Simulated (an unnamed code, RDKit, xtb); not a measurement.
**C5H8BrCl: which of the isomers drawn lies lowest?**

A sample of isomers of C5H8BrCl is drawn. Aim: find which of them has the lowest free energy at 298.15 K, then its properties. The sample is small against all isomers, and the most stable one of this formula need not be in it.

The funnel: GFN2-xTB relaxations, single points with a density functional, relaxations at r2SCAN-D4/def2-SVP, harmonic vibrations (at GFN2-xTB), and a last energy at a higher level. All values are calculated.

### 1 Candidates

Isomers were taken from a list of plausible structures; this is a sample, not all of them. That gives 14 candidates.

| label | SMILES | spin |
| --- | --- | --- |
| c043 | C=CC[C@](C)(Cl)Br | singlet |
| c162 | C/C(=C\Cl)CCBr | singlet |
| c218 | CC/C(Cl)=C/CBr | singlet |
| c219 | C/C=C(/Br)CCCl | singlet |
| c305 | Cl[C@H](Br)C1CCC1 | singlet |
| c512 | ClC[C@@H]1CC[C@@H]1Br | singlet |
| c525 | Cl[C@@H]1CC[C@H](Br)C1 | singlet |
| c579 | C/C=C(/C)[C@H](Cl)Br | singlet |
| c623 | CC/C=C(/Br)CCl | singlet |
| c722 | C=CC[C@H](Cl)CBr | singlet |
| c881 | C=C(Br)CCCCl | singlet |
| c899 | ClC[C@@H]1CC[C@H]1Br | singlet |
| c958 | CC/C(=C/Br)CCl | singlet |
| c987 | C=C(C)[C@H](Cl)CBr | singlet |

Candidates are built by distance geometry, with a force field where one applies, in up to four conformers (letters a to d).

### 2 Cheap relaxation of all starts

All 44 starts are relaxed the same way. One of them, c219b (taken from a list of plausible isomers, embedded by distance geometry and MMFF94), in full:

start.xyz

```xyz
15
c219b
C     -2.458299     1.070510    -3.315920
C     -1.102228     1.433389    -2.727608
C     -0.365542     0.748378    -1.886341
C     -0.674048    -0.617787    -1.275355
C     -1.130085    -0.570483     0.176954
Br     1.333322     1.444696    -1.318304
Cl    -2.772717     0.182195     0.350440
H     -2.860519     0.143729    -2.871402
H     -3.188086     1.866416    -3.061044
H     -2.396427     0.972464    -4.385207
H     -0.712683     2.372079    -3.094631
H      0.184971    -1.260235    -1.378134
H     -1.472847    -1.138000    -1.906505
H     -1.215228    -1.574277     0.565224
H     -0.449835    -0.049121     0.825021
```

Started as:

```sh
$ xtb start.xyz --gfn 2 --opt
```

Standard output (excerpt; [...] marks lines left out):

```text
* xtb version 6.7.1
[...]
          :  # basis functions                  48          :
[...]
          :  # electrons                        42          :
[...]
          :  Hamiltonian                  GFN2-xTB          :
[...]
          :  net charge                          0          :
          :  unpaired electrons                  0          :
[...]
   *** convergence criteria satisfied after 14 iterations ***
[...]
   *** GEOMETRY OPTIMIZATION CONVERGED AFTER 8 ITERATIONS ***
[...]
   *** convergence criteria satisfied after 3 iterations ***
[...]
         ::                     SUMMARY                     ::
         :::::::::::::::::::::::::::::::::::::::::::::::::::::
         :: total energy             -23.399325006089 Eh    ::
         :: gradient norm              0.000535007109 Eh/a0 ::
         :: HOMO-LUMO gap              4.464980814928 eV    ::
         ::.................................................::
         :: SCC energy               -23.644247869993 Eh    ::
         :: -> isotropic ES            0.012061638613 Eh    ::
         :: -> anisotropic ES          0.000765142182 Eh    ::
         :: -> anisotropic XC          0.008518333874 Eh    ::
         :: -> dispersion             -0.012375262952 Eh    ::
         :: repulsion energy           0.244922863904 Eh    ::
         :: add. restraining           0.000000000000 Eh    ::
         :: total charge              -0.000000000000 e     ::
         :::::::::::::::::::::::::::::::::::::::::::::::::::::
[...]
        21        2.0000           -0.3962723             -10.7831 (HOMO)
        22                         -0.2321873              -6.3181 (LUMO)
[...]
     #   Z          covCN         q      C6AA      α(0)
     1   6          3.755    -0.103    22.524     6.767
     2   6          2.991    -0.033    28.823     8.807
     3   6          2.881     0.067    26.505     8.440
     4   6          3.901    -0.058    21.554     6.599
     5   6          3.716     0.033    20.135     6.411
     6  35          1.092    -0.189   190.291    22.242
     7  17          0.916    -0.209   105.743    15.732
     8   1          0.925     0.049     2.326     2.385
     9   1          0.925     0.061     2.187     2.313
    10   1          0.925     0.054     2.266     2.354
    11   1          0.925     0.057     2.236     2.338
    12   1          0.924     0.067     2.124     2.279
    13   1          0.924     0.063     2.159     2.298
    14   1          0.925     0.065     2.144     2.290
[...]
     #   Z sym  total        # sym  WBO       # sym  WBO       # sym  WBO
 ---------------------------------------------------------------------------
     1   6      3.995 --     2      1.035     8      0.980     9      0.966
                            10      0.966
     2   6      3.990 --     3      1.873     1      1.035    11      0.962
     3   6      3.929 --     2      1.873     4      1.018     6      0.961
     4   6      3.994 --     3      1.018     5      1.002    13      0.961
                            12      0.958
     5   6      3.939 --     4      1.002    14      0.978    15      0.975
                             7      0.949
     6  35      1.095 --     3      0.961
     7  17      0.993 --     5      0.949
     8   1      0.998 --     1      0.980
     9   1      0.996 --     1      0.966
    10   1      0.997 --     1      0.966
[...]
molecular dipole:
                 x           y           z       tot (Debye)
 q only:       -0.203      -0.694      -0.551
   full:       -0.688      -0.792      -0.663       3.155
molecular quadrupole (traceless):
[...]
          | TOTAL ENERGY              -23.399325006089 Eh   |
          | GRADIENT NORM               0.000535007109 Eh/α |
          | HOMO-LUMO GAP               4.464980814928 eV   |
           -------------------------------------------------
[...]
```

### 3 Distinct minima at GFN2-xTB

44 of the 44 relaxations converged; 3 ended on a minimum already found. 41 distinct structures remain, the lowest 22 here:

| label | start | SMILES after | spin | energy (kcal/mol) |
| --- | --- | --- | --- | --- |
| c525a | drawn | Cl[C@@H]1CC[C@H](Br)C1 | singlet | 0.0 |
| c899c | drawn | ClC[C@@H]1CC[C@H]1Br | singlet | 15.3 |
| c899b | drawn | ClC[C@@H]1CC[C@H]1Br | singlet | 16.0 |
| c512b | drawn | ClC[C@@H]1CC[C@@H]1Br | singlet | 16.1 |
| c512d | drawn | ClC[C@@H]1CC[C@@H]1Br | singlet | 17.7 |
| c512c | drawn | ClC[C@@H]1CC[C@@H]1Br | singlet | 17.7 |
| c305a | drawn | Cl[C@H](Br)C1CCC1 | singlet | 18.1 |
| c305c | drawn | Cl[C@H](Br)C1CCC1 | singlet | 18.6 |
| c218a | drawn | CC/C(Cl)=C/CBr | singlet | 20.7 |
| c218b | drawn | CC/C(Cl)=C/CBr | singlet | 21.1 |
| c162b | drawn | C/C(=C\Cl)CCBr | singlet | 21.8 |
| c162a | drawn | C/C(=C\Cl)CCBr | singlet | 22.0 |
| c162d | drawn | C/C(=C\Cl)CCBr | singlet | 22.9 |
| c162c | drawn | C/C(=C\Cl)CCBr | singlet | 22.9 |
| c219b | drawn | C/C=C(/Br)CCCl | singlet | 23.7 |
| c958a | drawn | CC/C(=C/Br)CCl | singlet | 24.2 |
| c219a | drawn | C/C=C(/Br)CCCl | singlet | 24.3 |
| c958c | drawn | CC/C(=C/Br)CCl | singlet | 24.7 |
| c958b | drawn | CC/C(=C/Br)CCl | singlet | 24.9 |
| c987a | drawn | C=C(C)[C@H](Cl)CBr | singlet | 24.9 |
| c881a | drawn | C=C(Br)CCCCl | singlet | 25.7 |
| c987b | drawn | C=C(C)[C@H](Cl)CBr | singlet | 25.7 |

### 4 Single points on the low minima

A choice of the minima (the low ones first, few conformers of a pattern, up to a cap) and the lowest that fell apart get a single point at r2SCAN-D4/def2-SVP on the tight-binding geometry, and one at HF/STO-3G for comparison. The lowest singlets are also tried as triplets at the same geometry (label ending in t). Within 30 kcal/mol but not screened, among others: c512c, c162d, c162c, c958b, c881a, c987b, c219c, c579a, c579b, c623b and 13 more. The first, c525a:

input.yaml

```yaml
crystal:
  periodic: [false, false, false]
  atoms:
    - symbol: C
      position_ang: [-1.024506, 0.048900, 1.182014]
    - symbol: C
      position_ang: [-0.712063, -0.725514, -0.098997]
    - symbol: C
      position_ang: [-0.272857, 0.368134, -1.067659]
    - symbol: C
      position_ang: [0.592641, 1.268568, -0.196913]
    - symbol: C
      position_ang: [-0.087870, 1.271015, 1.173662]
    - symbol: Br
      position_ang: [2.415204, 0.520779, -0.078457]
    - symbol: Cl
      position_ang: [-0.788568, -0.963368, 2.636774]
    - symbol: H
      position_ang: [-2.070792, 0.359772, 1.207792]
    - symbol: H
      position_ang: [0.115028, -1.414825, 0.079915]
    - symbol: H
      position_ang: [-1.567017, -1.295487, -0.456657]
    - symbol: H
      position_ang: [0.258873, -0.023122, -1.933489]
    - symbol: H
      position_ang: [-1.138055, 0.937260, -1.416676]
    - symbol: H
      position_ang: [0.733185, 2.268193, -0.606111]
    - symbol: H
      position_ang: [-0.660953, 2.190894, 1.303374]
    - symbol: H
      position_ang: [0.635740, 1.214654, 1.986680]
basis:
  gaussian:
    orbitals: def2-SVP
scf:
  lower_state_search: "off"
hamiltonian:
  xc: r2scan
  dispersion: d4
```

Started as:

```sh
$ dft run input.yaml --threads 4 --pin off --max-ram 7830MiB --events-out events.jsonl --progress --plain --runs-dir runs
```

Standard output (excerpt; [...] marks lines left out):

```text
Warning: RAYON_NUM_THREADS=4 ignored (pool sized by the plan → 4); use --threads N
Functional definition: r2SCAN
  name "r2SCAN"
[...]
1794 factors; their error is unknown
[...]
mean field -87864.34747238 eV, -3228.9552130163 hartree, gradient 5.4e-6 eV, S^2 0.000000; 0 other end points of the search recorded, 0 dependent functions left out
reference -87864.34748211 eV, -3228.9552133736 hartree; 45, 45 occupied and 115, 115 virtual orbitals, 1794 factors
Total energy: -87864.46341146 eV, -3228.9594736987 hartree
Checks for a lower state left out: stability, starts, cluster_reference, orbital_swaps, neighbouring_geometries, increment
```

Run time: 2.9 s. Hardware: 4 threads of Arm Neoverse V1, shared host; peak memory 0.25 GiB.

Relative energies in kcal/mol, each column from its lowest structure that stays in one piece:

| label | SMILES | spin | GFN2-xTB | HF/STO-3G | r2SCAN-D4/def2-SVP |
| --- | --- | --- | --- | --- | --- |
| c525a | Cl[C@@H]1CC[C@H](Br)C1 | singlet | 0.0 | 0.0 | 0.0 |
| c218a | CC/C(Cl)=C/CBr | singlet | 20.7 | 40.4 | 13.9 |
| c218b | CC/C(Cl)=C/CBr | singlet | 21.1 | 41.1 | 13.9 |
| c162a | C/C(=C\Cl)CCBr | singlet | 22.0 | 41.3 | 15.9 |
| c219b | C/C=C(/Br)CCCl | singlet | 23.7 | 40.2 | 16.0 |
| c162b | C/C(=C\Cl)CCBr | singlet | 21.8 | 42.0 | 16.0 |
| c987a | C=C(C)[C@H](Cl)CBr | singlet | 24.9 | 43.5 | 16.0 |
| c219a | C/C=C(/Br)CCCl | singlet | 24.3 | 39.9 | 16.8 |
| c899c | ClC[C@@H]1CC[C@H]1Br | singlet | 15.3 | 20.8 | 17.1 |
| c958a | CC/C(=C/Br)CCl | singlet | 24.2 | 38.8 | 18.3 |
| c899b | ClC[C@@H]1CC[C@H]1Br | singlet | 16.0 | 21.0 | 18.5 |
| c958c | CC/C(=C/Br)CCl | singlet | 24.7 | 39.6 | 18.6 |
| c512b | ClC[C@@H]1CC[C@@H]1Br | singlet | 16.1 | 22.2 | 19.0 |
| c512d | ClC[C@@H]1CC[C@@H]1Br | singlet | 17.7 | 24.1 | 19.6 |
| c305a | Cl[C@H](Br)C1CCC1 | singlet | 18.1 | 25.4 | 22.2 |
| c305c | Cl[C@H](Br)C1CCC1 | singlet | 18.6 | 26.5 | 23.0 |
| c218at | CC/C(Cl)=C/CBr | triplet | – | – | 99.9 |
| c525at | Cl[C@@H]1CC[C@H](Br)C1 | triplet | – | – | 124.7 |

### 5 Third filter: density-functional geometries

6 candidates are relaxed at r2SCAN-D4/def2-SVP (chosen among the lowest in one piece, one conformer a pattern). The first, c525a:

input.yaml

```yaml
basis:
  gaussian:
    orbitals: def2-SVP
crystal:
  periodic: [false, false, false]
  atoms:
    - {symbol: C, position_ang: [-1.024506, 0.048900, 1.182014]}
    - {symbol: C, position_ang: [-0.712063, -0.725514, -0.098997]}
    - {symbol: C, position_ang: [-0.272857, 0.368134, -1.067659]}
    - {symbol: C, position_ang: [0.592641, 1.268568, -0.196913]}
    - {symbol: C, position_ang: [-0.087870, 1.271015, 1.173662]}
    - {symbol: Br, position_ang: [2.415204, 0.520779, -0.078457]}
    - {symbol: Cl, position_ang: [-0.788568, -0.963368, 2.636774]}
    - {symbol: H, position_ang: [-2.070792, 0.359772, 1.207792]}
    - {symbol: H, position_ang: [0.115028, -1.414825, 0.079915]}
    - {symbol: H, position_ang: [-1.567017, -1.295487, -0.456657]}
    - {symbol: H, position_ang: [0.258873, -0.023122, -1.933489]}
    - {symbol: H, position_ang: [-1.138055, 0.937260, -1.416676]}
    - {symbol: H, position_ang: [0.733185, 2.268193, -0.606111]}
    - {symbol: H, position_ang: [-0.660953, 2.190894, 1.303374]}
    - {symbol: H, position_ang: [0.635740, 1.214654, 1.986680]}
hamiltonian:
  xc: r2scan
  dispersion: d4
scf:
  lower_state_search: off
relax:
  f_tol: 0.006
```

Started as:

```sh
$ dft run input.yaml --threads 4 --pin off --max-ram 7830MiB --events-out events.jsonl --progress --plain --runs-dir runs
```

Standard output (excerpt; [...] marks lines left out):

```text
Warning: RAYON_NUM_THREADS=4 ignored (pool sized by the plan → 4); use --threads N
[...]
[... 2 set-up lines as earlier in the session ...]
[...]
1794 factors; their error is unknown
[...]
mean field -87864.34747008 eV, -3228.9552129317 hartree, gradient 8.2e-6 eV, S^2 0.000000; 0 other end points of the search recorded, 0 dependent functions left out
[...]
reference -87864.34747980 eV, -3228.9552132890 hartree; 45, 45 occupied and 115, 115 virtual orbitals, 1794 factors
relax step   1: F+E_penalty+E_count = -87864.46339943 eV  Δ(F+E_penalty+E_count) = +0.000e0 eV  max|allowed force component| = 3.827e-1 eV/Å  Δτ_max = 0.0000 Å  (19 SCF iters, accepted)
[...]
relax step   4: F+E_penalty+E_count = -87864.49815539 eV  Δ(F+E_penalty+E_count) = -3.524e-4 eV  max|allowed force component| = 3.575e-2 eV/Å  Δτ_max = 0.0070 Å  (21 SCF iters, accepted)
[...]
Atom 6 at    -0.358081    -1.048884     2.583702 Å, force    -0.000456     0.000210    -0.000010 eV/Å
Atom 7 at    -2.003421     0.184687     1.471814 Å, force     0.000673     0.000298    -0.000213 eV/Å
Atom 8 at    -0.039376    -1.501068    -0.043471 Å, force    -0.000561     0.000254    -0.000319 eV/Å
Atom 9 at    -1.722709    -1.152143    -0.493426 Å, force     0.000150    -0.000113     0.000202 eV/Å
Atom 10 at     0.276095     0.003465    -1.957053 Å, force     0.000589     0.000579    -0.000434 eV/Å
Atom 11 at    -1.067718     1.044461    -1.427969 Å, force     0.000300    -0.000827     0.000070 eV/Å
Atom 12 at     0.923386     2.213770    -0.581061 Å, force    -0.000102    -0.000421     0.000204 eV/Å
Atom 13 at    -0.885972     2.156723     1.013293 Å, force     0.000340    -0.000762     0.000209 eV/Å
Atom 14 at     0.437923     1.538318     2.022320 Å, force     0.000325     0.000021     0.000122 eV/Å
Dipole moment:    -0.492448     0.385342    -0.376958 e Å
Checks for a lower state left out: stability, starts, cluster_reference, orbital_swaps, neighbouring_geometries, increment
```

Wall time 51 s (4 threads of Arm Neoverse V1, shared host); peak memory 0.26 GiB.

Energy change by step (eV): 0.0000, -0.0307, -0.0344, -0.0348, -0.0348, -0.0349, -0.0353, -0.0362, -0.0367, -0.0393, -0.0417, -0.0429, -0.0435, -0.0435, -0.0436.

After the run. Bond lengths: C1–C2 1.544 Å, C2–C3 1.533 Å, C3–C4 1.524 Å, C1–C5 1.545 Å, C4–C5 1.525 Å, C4–Br6 1.985 Å, C1–Cl7 1.813 Å, C1–H8 1.099 Å, C2–H9 1.100 Å, C2–H10 1.100 Å, C3–H11 1.100 Å, C3–H12 1.107 Å, C4–H13 1.098 Å, C5–H14 1.105 Å, C5–H15 1.098 Å. Some angles: C1–C2–C3 104.7°, C2–C1–C5 106.1°, C2–C1–Cl7 111.5°, C5–C1–Cl7 112.3°, C2–C3–C4 103.7°, C3–C4–C5 103.3°, C3–C4–Br6 110.2°, C5–C4–Br6 110.8°, C1–C5–C4 105.8°, C1–C2–H9 108.9°.

### 6 Ranking at r2SCAN-D4/def2-SVP

| label | spin | r2SCAN-D4/def2-SVP (kcal/mol) | r2SCAN-D4/def2-SVP, relaxed (kcal/mol) | time |
| --- | --- | --- | --- | --- |
| c525a | singlet | 0.0 | 0.0 | 51 s |
| c218a | singlet | 13.9 | 13.7 | 44 s |
| c987a | singlet | 16.0 | 15.7 | 35 s |
| c162a | singlet | 15.9 | 15.8 | 56 s |
| c219b | singlet | 16.0 | 15.9 | 29 s |
| c899c | singlet | 17.1 | 16.4 | 33 s |

c525a: Bond lengths: C1–C2 1.544 Å, C2–C3 1.533 Å, C3–C4 1.524 Å, C1–C5 1.545 Å, C4–C5 1.525 Å, C4–Br6 1.985 Å, C1–Cl7 1.813 Å, C1–H8 1.099 Å, C2–H9 1.100 Å, C2–H10 1.100 Å, C3–H11 1.100 Å, C3–H12 1.107 Å, C4–H13 1.098 Å, C5–H14 1.105 Å, C5–H15 1.098 Å. Some angles: C1–C2–C3 104.7°, C2–C1–C5 106.1°, C2–C1–Cl7 111.5°, C5–C1–Cl7 112.3°, C2–C3–C4 103.7°, C3–C4–C5 103.3°, C3–C4–Br6 110.2°, C5–C4–Br6 110.8°, C1–C5–C4 105.8°, C1–C2–H9 108.9°.

c218a: Bond lengths: C1–C2 1.530 Å, C2–C3 1.497 Å, C3–C4 1.346 Å, C4–C5 1.476 Å, C5–Br6 1.992 Å, C3–Cl7 1.755 Å, C1–H8 1.100 Å, C1–H9 1.101 Å, C1–H10 1.100 Å, C2–H11 1.103 Å, C2–H12 1.105 Å, C4–H13 1.096 Å, C5–H14 1.096 Å, C5–H15 1.097 Å. Some angles: C1–C2–C3 113.5°, C2–C3–C4 125.5°, C2–C3–Cl7 113.9°, C4–C3–Cl7 120.5°, C3–C4–C5 126.3°, C4–C5–Br6 110.8°, C1–C2–H11 110.3°, C1–C2–H12 109.6°, C3–C2–H11 107.6°, C3–C2–H12 108.6°.

c987a: Bond lengths: C1–C2 1.342 Å, C2–C3 1.500 Å, C2–C4 1.503 Å, C4–C5 1.517 Å, C5–Br6 1.960 Å, C4–Cl7 1.844 Å, C1–H8 1.094 Å, C1–H9 1.094 Å, C3–H10 1.104 Å, C3–H11 1.102 Å, C3–H12 1.099 Å, C4–H13 1.099 Å, C5–H14 1.098 Å, C5–H15 1.097 Å. Some angles: C1–C2–C3 123.5°, C1–C2–C4 119.2°, C3–C2–C4 117.3°, C2–C4–C5 116.1°, C2–C4–Cl7 109.3°, C5–C4–Cl7 104.5°, C4–C5–Br6 110.6°, C2–C1–H8 121.4°, C2–C1–H9 121.2°, C2–C3–H10 110.9°.

c162a: Bond lengths: C1–C2 1.499 Å, C2–C3 1.344 Å, C2–C4 1.512 Å, C4–C5 1.523 Å, C5–Br6 1.961 Å, C3–Cl7 1.737 Å, C1–H8 1.104 Å, C1–H9 1.103 Å, C1–H10 1.098 Å, C3–H11 1.093 Å, C4–H12 1.105 Å, C4–H13 1.101 Å, C5–H14 1.099 Å, C5–H15 1.098 Å. Some angles: C1–C2–C3 124.0°, C1–C2–C4 117.7°, C3–C2–C4 118.3°, C2–C3–Cl7 124.3°, C2–C4–C5 111.4°, C4–C5–Br6 111.4°, C2–C1–H8 111.3°, C2–C1–H9 110.6°, C2–C1–H10 111.5°, C2–C3–H11 122.9°.

### 7 Harmonic analysis of the finalists

The lowest few in one piece go on as finalists (c162a, c219b, c899c drop out). In this search the thermal terms come from GFN2-xTB at its own nearest minimum. The first, c525a:

start.xyz

```xyz
15
c525a
C     -0.948558    -0.000973     1.227504
C     -0.785058    -0.698025    -0.140150
C     -0.246397     0.393981    -1.071730
C      0.639137     1.239245    -0.163378
C     -0.164847     1.327258     1.129323
Br     2.373586     0.325038     0.145533
Cl    -0.358081    -1.048884     2.583702
H     -2.003421     0.184687     1.471814
H     -0.039376    -1.501068    -0.043471
H     -1.722709    -1.152143    -0.493426
H      0.276095     0.003465    -1.957053
H     -1.067718     1.044461    -1.427969
H      0.923386     2.213770    -0.581061
H     -0.885972     2.156723     1.013293
H      0.437923     1.538318     2.022320
```

Started as:

```sh
$ xtb start.xyz --gfn 2 --ohess tight
```

Standard output (excerpt; [...] marks lines left out):

```text
* xtb version 6.7.1
[...]
          :  # basis functions                  48          :
[...]
          :  # electrons                        42          :
[...]
          :  Hamiltonian                  GFN2-xTB          :
[...]
          :  net charge                          0          :
          :  unpaired electrons                  0          :
[...]
   *** convergence criteria satisfied after 14 iterations ***
[...]
   *** GEOMETRY OPTIMIZATION CONVERGED AFTER 19 ITERATIONS ***
[...]
   *** convergence criteria satisfied after 3 iterations ***
[...]
         ::                     SUMMARY                     ::
         :::::::::::::::::::::::::::::::::::::::::::::::::::::
         :: total energy             -23.437111392496 Eh    ::
         :: gradient norm              0.000725902387 Eh/a0 ::
         :: HOMO-LUMO gap              4.881258499326 eV    ::
         ::.................................................::
         :: SCC energy               -23.645976991582 Eh    ::
         :: -> isotropic ES            0.012313655483 Eh    ::
         :: -> anisotropic ES          0.001007466081 Eh    ::
         :: -> anisotropic XC          0.006400216541 Eh    ::
         :: -> dispersion             -0.012671915251 Eh    ::
         :: repulsion energy           0.208865599086 Eh    ::
         :: add. restraining           0.000000000000 Eh    ::
         :: total charge               0.000000000000 e     ::
         :::::::::::::::::::::::::::::::::::::::::::::::::::::
[...]
        21        2.0000           -0.4068635             -11.0713 (HOMO)
        22                         -0.2274803              -6.1901 (LUMO)
[...]
molecular dipole:
                 x           y           z       tot (Debye)
 q only:       -0.816       0.626      -0.773
   full:       -1.482       0.883      -0.713       4.743
molecular quadrupole (traceless):
[...]
          | TOTAL ENERGY              -23.437111392514 Eh   |
          | TOTAL ENTHALPY            -23.309501182897 Eh   |
          | TOTAL FREE ENERGY         -23.351001086354 Eh   |
          | GRADIENT NORM               0.000726159520 Eh/α |
[...]
```

### 8 Zero-point energy and free-energy terms

As xtb prints them, at 298.15 K, with its own treatment of low modes:

| label | SMILES | spin | lowest mode (cm⁻¹) | zero-point (kcal/mol) | G − E (kcal/mol) |
| --- | --- | --- | --- | --- | --- |
| c525a | Cl[C@@H]1CC[C@H](Br)C1 | singlet | 19 | 75.0 | 54.0 |
| c218a | CC/C(Cl)=C/CBr | singlet | 29 | 72.7 | 50.3 |
| c987a | C=C(C)[C@H](Cl)CBr | singlet | 52 | 72.4 | 50.2 |

(Part 1 of 2 ends here.)
